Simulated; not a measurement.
# Al12Zn12N12O12 interface cell: levels of theory, part 2 of 2

The task, for Al12Zn12N12O12 interface cell: compare levels of theory; the runs are relaxing cell and atoms and single point.

DFT PBEsol, scalar-relativistic, plane waves, PAW, and further levels as typed in the inputs. Earlier steps stand in the parts before.

### Step 3. Single point: PBE

It takes the final geometry of step 2.

File input.yaml:

```yaml
crystal:
  lattice:
    - [3.25, 0.0, 0.0]
    - [0.0, 5.21, 0.0]
    - [0.0, 0.0, 32.4423280086]
  atoms:
    - { symbol: Al, position: [0.0, -0.0053695944, 0.0075367331] }
    - { symbol: "N", position: [0.0, 0.3605890679, 0.0098454113] }
    - { symbol: Al, position: [0.5, 0.4873241988, 0.0334597425] }
    - { symbol: "N", position: [0.5, 0.8633425344, 0.0316384525] }
    - { symbol: Al, position: [0.5, -0.0120964255, 0.087496127] }
    - { symbol: "N", position: [0.5, 0.3637645064, 0.0889690698] }
    - { symbol: Al, position: [0.0, 0.4867546618, 0.1142246858] }
    - { symbol: "N", position: [0.0, 0.8637295253, 0.1129511786] }
    - { symbol: Al, position: [0.0, -0.0126334494, 0.1684243141] }
    - { symbol: "N", position: [0.0, 0.363724024, 0.1695863647] }
    - { symbol: Al, position: [0.5, 0.4871440434, 0.19508716] }
    - { symbol: "N", position: [0.5, 0.8637204619, 0.1939845266] }
    - { symbol: Al, position: [0.5, -0.0128559566, 0.2493572844] }
    - { symbol: "N", position: [0.5, 0.3637204619, 0.2504599178] }
    - { symbol: Al, position: [0.0, 0.4873665506, 0.2760201303] }
    - { symbol: "N", position: [0.0, 0.863724024, 0.2748580797] }
    - { symbol: Al, position: [0.0, -0.0132453382, 0.3302197586] }
    - { symbol: "N", position: [0.0, 0.3637295253, 0.3314932658] }
    - { symbol: Al, position: [0.5, 0.4879035745, 0.3569483174] }
    - { symbol: "N", position: [0.5, 0.8637645064, 0.3554753746] }
    - { symbol: Al, position: [0.5, -0.0126758012, 0.4109847019] }
    - { symbol: "N", position: [0.5, 0.3633425344, 0.4128059919] }
    - { symbol: Al, position: [0.0, 0.4946304056, 0.4369077114] }
    - { symbol: "N", position: [0.0, 0.8605890679, 0.4345990331] }
    - { symbol: Zn, position: [0.0, -0.0028265599, 0.4910292844] }
    - { symbol: O, position: [0.0, 0.3929273379, 0.4909669764] }
    - { symbol: Zn, position: [0.5, 0.5148328433, 0.5210347784] }
    - { symbol: O, position: [0.5, 0.8945347383, 0.5223586717] }
    - { symbol: Zn, position: [0.5, 0.0155265612, 0.5793363939] }
    - { symbol: O, position: [0.5, 0.3960489597, 0.5783149961] }
    - { symbol: Zn, position: [0.0, 0.5168813784, 0.6071159867] }
    - { symbol: O, position: [0.0, 0.8960421309, 0.6078927117] }
    - { symbol: Zn, position: [0.0, 0.0166211438, 0.6653270417] }
    - { symbol: O, position: [0.0, 0.3963882439, 0.6646674428] }
    - { symbol: Zn, position: [0.5, 0.5167423844, 0.6931713969] }
    - { symbol: O, position: [0.5, 0.8962872837, 0.693728811] }
    - { symbol: Zn, position: [0.5, 0.0167423844, 0.7512730475] }
    - { symbol: O, position: [0.5, 0.3962872837, 0.7507156334] }
    - { symbol: Zn, position: [0.0, 0.5166211438, 0.7791174028] }
    - { symbol: O, position: [0.0, 0.8963882439, 0.7797770017] }
    - { symbol: Zn, position: [0.0, 0.0168813784, 0.8373284577] }
    - { symbol: O, position: [0.0, 0.3960421309, 0.8365517327] }
    - { symbol: Zn, position: [0.5, 0.5155265612, 0.8651080505] }
    - { symbol: O, position: [0.5, 0.8960489597, 0.8661294483] }
    - { symbol: Zn, position: [0.5, 0.0148328433, 0.9234096661] }
    - { symbol: O, position: [0.5, 0.3945347383, 0.9220857727] }
    - { symbol: Zn, position: [0.0, 0.4971734401, 0.95341516] }
    - { symbol: O, position: [0.0, 0.8929273379, 0.953477468] }
scf:
  occupations: { method: gaussian, width: 0.02 }
  n_extra_bands: 4
output:
  eigenvalues: true
kpoints:
  mp_grid: { grid: [6, 4, 1] }
hamiltonian:
  xc: pbe
```

Launch:

```bash
$ dft run input.yaml --threads 4 --pin off --max-ram 11776MiB --backend cpu --events-out ev --progress --plain --runs-dir out
```

The log of the run (excerpt; [...] marks lines left out):

```text
Warning: RAYON_NUM_THREADS=4 ignored (pool sized by the plan → 4); use --threads N
scf.n_extra_bands = 4 over 156 filled bands (N_el = 312.0): the run solves 160 bands
[...]
Pseudopotentials: kind: paw
Pseudopotential: Al, paw, valence charge 3, recommended cutoff 420 eV (normal), Al.paw
Pseudopotential: N, paw, valence charge 5, recommended cutoff 420 eV (normal), N.paw
Pseudopotential: Zn, paw, valence charge 12, recommended cutoff 420 eV (normal), Zn.paw
Pseudopotential: O, paw, valence charge 6, recommended cutoff 420 eV (normal), O.paw
Functional definition: PBE
[...]
Crystal: 48 atoms, lattice volume = 549.330 Å³
Basis set: ecut = 420 eV, 10779 PW (Γ)
Bands: 160, of which v1, the nominal top of the filled ones, is band 156 counted from 1 (155 counted from 0)
Symmetry: 4 space group operations
Space group: Pmc21 (ITA 26), of the structure as read, at distance tolerance 8.2e-5 Å
k-points: 12 of 24 (time reversal used)
[...]
SCF iter   1: F=—  HF=-57732.475362 eV  |F-HF|=—  |Δ(HF+E_count)|=         —  Δρ=1.19e-3  dr2=1.57e-2  ethr=1.77e-3  ⟨swp⟩=6.8  Hψ=9462  notcnv=0
[...]
SCF iter   9: F=-57732.474529 eV  HF=-57732.474529 eV  |F-HF|=1.70e-8  |Δ(HF+E_count)|=   1.34e-7  Δρ=2.58e-6  dr2=5.00e-8  ethr=3.21e-11  ⟨swp⟩=3.7  Hψ=5549  notcnv=0
[...]
SCF converged after 9 iterations
Free energy (F): -57732.474529 eV
[...]
E sigma→0 (E₀):  -57732.474529 eV
Fermi energy:    7.576586 eV
[...]
--- Band table (eV; the first three rows and the last of 12) ---
[...]
```

Wall time 48 s (4 threads of Arm Neoverse V1, shared host); peak memory 2.3 GiB.

### Step 4. Single point: r2SCAN

It takes the final geometry of step 2.

input.yaml, as its differences from that of step 3:

```diff
@@ -62,2 +62,2 @@
 hamiltonian:
-  xc: pbe
+  xc: r2scan
```

Launch:

```bash
$ dft run input.yaml --threads 4 --pin off --max-ram 11776MiB --backend cpu --events-out ev --progress --plain --runs-dir out
```

The log of the run (excerpt; [...] marks lines left out):

```text
Warning: RAYON_NUM_THREADS=4 ignored (pool sized by the plan → 4); use --threads N
scf.n_extra_bands = 4 over 156 filled bands (N_el = 312.0): the run solves 160 bands
[...]
Pseudopotentials: kind: paw
Pseudopotential: Al, paw, valence charge 3, recommended cutoff 500 eV (meta_gga), Al.paw
Pseudopotential: N, paw, valence charge 5, recommended cutoff 500 eV (meta_gga), N.paw
Pseudopotential: Zn, paw, valence charge 12, recommended cutoff 500 eV (meta_gga), Zn.paw
Pseudopotential: O, paw, valence charge 6, recommended cutoff 500 eV (meta_gga), O.paw
Functional definition: r2SCAN
[...]
Crystal: 48 atoms, lattice volume = 549.330 Å³
Basis set: ecut = 500 eV, 13867 PW (Γ), exchange–correlation on 96×160×960 points (64 copies of the dense FFT grid, shifted against one another)
Bands: 160, of which v1, the nominal top of the filled ones, is band 156 counted from 1 (155 counted from 0)
Symmetry: 4 space group operations
Space group: Pmc21 (ITA 26), of the structure as read, at distance tolerance 8.2e-5 Å
k-points: 12 of 24 (time reversal used)
[...]
SCF iter   1: F=—  HF=-57879.100307 eV  |F-HF|=—  |Δ(HF+E_count)|=         —  Δρ=1.53e-2  dr2=7.00e-1  dr2_τ=2.18e0  ethr=1.77e-3  ⟨swp⟩=7.2  Hψ=9521  notcnv=0
[...]
SCF iter  11: F=-57879.984977 eV  HF=-57879.984977 eV  |F-HF|=1.47e-8  |Δ(HF+E_count)|=   3.32e-8  Δρ=2.45e-6  dr2=2.46e-8  dr2_τ=1.19e-9  ethr=3.21e-11  ⟨swp⟩=3.8  Hψ=5953  notcnv=0
[...]
SCF converged after 11 iterations
Free energy (F): -57879.984977 eV
[...]
E sigma→0 (E₀):  -57879.984977 eV
Fermi energy:    7.450483 eV
[...]
--- Band table (eV; the first three rows and the last of 12) ---
[...]
```

It took 96 s on 4 threads of Arm Neoverse V1, shared host; peak memory 3.4 GiB.

### Step 5. Results

The summary covers parts 1 to 2.

```
step   level  energy (eV)  gap on the mesh (eV)    time
   2  PBEsol   -56976.283                  1.05  12 min
   3     PBE   -57732.475                  1.13    48 s
   4  r2SCAN   -57879.985                  1.49    96 s
```

Totals of different systems or levels have different zeros; only balanced differences at one level mean anything.

**Reading.** The gap on the mesh runs from 1.05 eV with PBEsol to 1.49 eV with r2SCAN.

The gaps are Kohn-Sham values of a semilocal functional, not quasiparticle or optical gaps. Such gaps usually fall short of the measured ones.
